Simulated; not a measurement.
# Au started in the widest void in zincblende BeSe, 65 atoms, charge +1, part 2 of 2

PAW. The steps go on from the part before.

## (5) HSE06 single point

Contents of in.yaml:

```yaml
crystal:
  lattice:
    - [10.257643, 0.000000, 0.000000]
    - [0.000000, 10.257643, 0.000000]
    - [0.000000, 0.000000, 10.257643]
  atoms:
    - { symbol: Be, position: [0.999053, 0.999312, 0.997478] }
    - { symbol: Be, position: [0.000557, 0.000532, 0.494409] }
    - { symbol: Be, position: [0.998520, 0.503652, 0.996425] }
    - { symbol: Be, position: [0.989848, 0.512223, 0.509655] }
    - { symbol: Be, position: [0.503346, 0.998728, 0.996474] }
    - { symbol: Be, position: [0.512123, 0.989901, 0.510029] }
    - { symbol: Be, position: [0.502268, 0.502522, 0.998529] }
    - { symbol: Be, position: [0.502213, 0.502287, 0.494499] }
    - { symbol: Be, position: [0.251253, 0.251442, 0.997271] }
    - { symbol: Be, position: [0.255240, 0.249450, 0.567605] }
    - { symbol: Be, position: [0.250776, 0.750997, 0.993360] }
    - { symbol: Be, position: [0.251008, 0.751285, 0.498222] }
    - { symbol: Be, position: [0.750789, 0.251043, 0.993314] }
    - { symbol: Be, position: [0.751245, 0.251234, 0.498209] }
    - { symbol: Be, position: [0.750901, 0.751140, 0.998112] }
    - { symbol: Be, position: [0.751005, 0.751292, 0.499274] }
    - { symbol: Be, position: [0.253557, 0.990654, 0.239677] }
    - { symbol: Be, position: [0.252646, 0.996857, 0.755342] }
    - { symbol: Be, position: [0.247987, 0.511519, 0.240222] }
    - { symbol: Be, position: [0.249061, 0.505655, 0.755049] }
    - { symbol: Be, position: [0.752105, 0.000906, 0.247978] }
    - { symbol: Be, position: [0.752737, 0.000395, 0.748335] }
    - { symbol: Be, position: [0.749614, 0.501344, 0.247871] }
    - { symbol: Be, position: [0.749382, 0.501973, 0.748604] }
    - { symbol: Be, position: [0.990229, 0.253737, 0.239369] }
    - { symbol: Be, position: [0.997011, 0.253146, 0.755156] }
    - { symbol: Be, position: [0.000590, 0.752401, 0.247873] }
    - { symbol: Be, position: [0.000190, 0.752902, 0.748279] }
    - { symbol: Be, position: [0.511240, 0.248454, 0.240106] }
    - { symbol: Be, position: [0.505702, 0.249650, 0.755226] }
    - { symbol: Be, position: [0.501057, 0.749877, 0.247965] }
    - { symbol: Be, position: [0.501795, 0.749477, 0.748718] }
    - { symbol: Se, position: [0.125930, 0.126178, 0.121186] }
    - { symbol: Se, position: [0.117632, 0.117638, 0.638761] }
    - { symbol: Se, position: [0.124519, 0.632952, 0.116518] }
    - { symbol: Se, position: [0.126927, 0.628596, 0.625975] }
    - { symbol: Se, position: [0.632576, 0.124766, 0.116657] }
    - { symbol: Se, position: [0.628441, 0.127205, 0.626056] }
    - { symbol: Se, position: [0.626403, 0.626707, 0.123999] }
    - { symbol: Se, position: [0.625938, 0.626161, 0.622143] }
    - { symbol: Se, position: [0.376290, 0.376565, 0.123053] }
    - { symbol: Se, position: [0.386541, 0.386724, 0.639007] }
    - { symbol: Se, position: [0.378096, 0.869837, 0.116209] }
    - { symbol: Se, position: [0.375449, 0.874534, 0.626541] }
    - { symbol: Se, position: [0.869447, 0.378352, 0.116062] }
    - { symbol: Se, position: [0.874498, 0.375689, 0.626376] }
    - { symbol: Se, position: [0.875937, 0.876306, 0.123893] }
    - { symbol: Se, position: [0.876993, 0.877239, 0.621900] }
    - { symbol: Se, position: [0.411648, 0.090109, 0.351262] }
    - { symbol: Se, position: [0.377406, 0.125747, 0.875392] }
    - { symbol: Se, position: [0.374599, 0.626225, 0.372816] }
    - { symbol: Se, position: [0.377484, 0.627001, 0.874937] }
    - { symbol: Se, position: [0.876596, 0.128187, 0.372577] }
    - { symbol: Se, position: [0.875610, 0.125453, 0.874466] }
    - { symbol: Se, position: [0.872541, 0.630190, 0.374111] }
    - { symbol: Se, position: [0.874956, 0.627988, 0.871693] }
    - { symbol: Se, position: [0.089549, 0.412403, 0.350510] }
    - { symbol: Se, position: [0.125519, 0.377604, 0.875447] }
    - { symbol: Se, position: [0.127961, 0.876634, 0.372522] }
    - { symbol: Se, position: [0.125142, 0.875687, 0.874640] }
    - { symbol: Se, position: [0.626080, 0.374750, 0.372751] }
    - { symbol: Se, position: [0.626965, 0.377831, 0.875058] }
    - { symbol: Se, position: [0.629868, 0.872922, 0.374155] }
    - { symbol: Se, position: [0.627742, 0.875225, 0.871715] }
    - { symbol: Au, position: [0.246471, 0.247217, 0.363599] }
  symmetry: { detect: false }
kpoints:
  mp_grid: { grid: [1, 1, 1], shift: [0.25, 0.25, 0.25] }
hamiltonian:
  xc: hse06
total_charge: 1
scf:
  occupations: { method: fermi_dirac, width: 0.01 }
output:
  forces: true
  eigenvalues: true
  populations: true
  charged_corrections: { epsilon: 7 }
  eigenstates: { kpoints: [[0.25, 0.25, 0.25]], e_range: [-6.0, 6.0], localisation: true }
```

Launch:

```bash
$ dft run in.yaml --threads 8 --pin off --max-ram 118750MiB --runs-dir r --events-out ev --progress --plain --backend cuda --devices 0,
```

From the report of the run (the log itself wasn't saved):

```
                   item             value
            plane waves             21079
               k points                 1
                  bands               362
              electrons               594
         SCF iterations                22
   outer exchange loops                 2
       free energy (eV)      -191244.1183
E at zero smearing (eV)      -191244.1183
      Fermi energy (eV)             8.715
   largest force (eV/Å)  0.165 on atom 57
     monopole term (eV)             0.284
```

Run time: 28 s. Hardware: 1 × NVIDIA GB300 Max-Q with 8 threads of Arm Neoverse-V2, shared host; peak host memory 3.8 GiB.

Spacing of the frontier levels at the single k point (¼, ¼, ¼): 3.84 eV (6.794 to 10.635 eV).

The states next to the gap (eigenstates.tsv), from the top filled level:

```
level (eV)  spin  filling  atoms sharing it  main element  its share  largest atom
     -0.46  both     2.00              37.3            Se       0.68             –
     -0.39  both     2.00              34.0            Se       0.72             –
     -0.14  both     2.00              49.5            Se       0.75             –
      0.00  both     2.00              35.4            Se       0.76             –
      3.84  both     0.00              23.6            Be       0.49   Au65 (0.13)
      3.90  both     0.00              25.9            Be       0.65   Be10 (0.16)
      4.08  both     0.00              50.7            Be       0.55             –
      4.32  both     0.00              23.2            Be       0.51   Au65 (0.13)
```

## (6) What came out

The summary covers parts 1 to 2.

| level | time | top filled to lowest empty (eV) |
| --- | --- | --- |
| PBEsol, relaxation | 7.5 s (GPU) | 2.12 |
| HSE06 | 28 s (GPU) | 3.11 |
| HSE06, at the band's top | 28 s (GPU) | 3.84 |

```
                   quantity                             value
                 relaxation  5 recorded steps, 1.66 eV gained
              largest shift                     0.18 Å (Se42)
barrier forwards, backwards                     0.15, 0.26 eV
                       jump                      Au by 2.98 Å
            band iterations                                12
    top less start by HSE06                           0.06 eV
```

**In words.** The relaxation lowers the energy by 1.66 eV; the largest shift is 0.18 Å (Se42). The PBEsol barrier is 0.15 eV forwards and 0.26 eV back, about 6 times kT at 300 K, without charge corrections. The cell's size and k points aren't converged for it. The top is a first-order saddle. On the same two geometries HSE06 gives 0.06 eV. At the same k points, PBEsol gives a spacing 1.00 eV smaller than the 3.11 eV of HSE06. In a defect cell this spacing can involve defect levels, so it need not be the gap. Spin–orbit coupling is left out, which matters for the band edges of the heavier elements here.
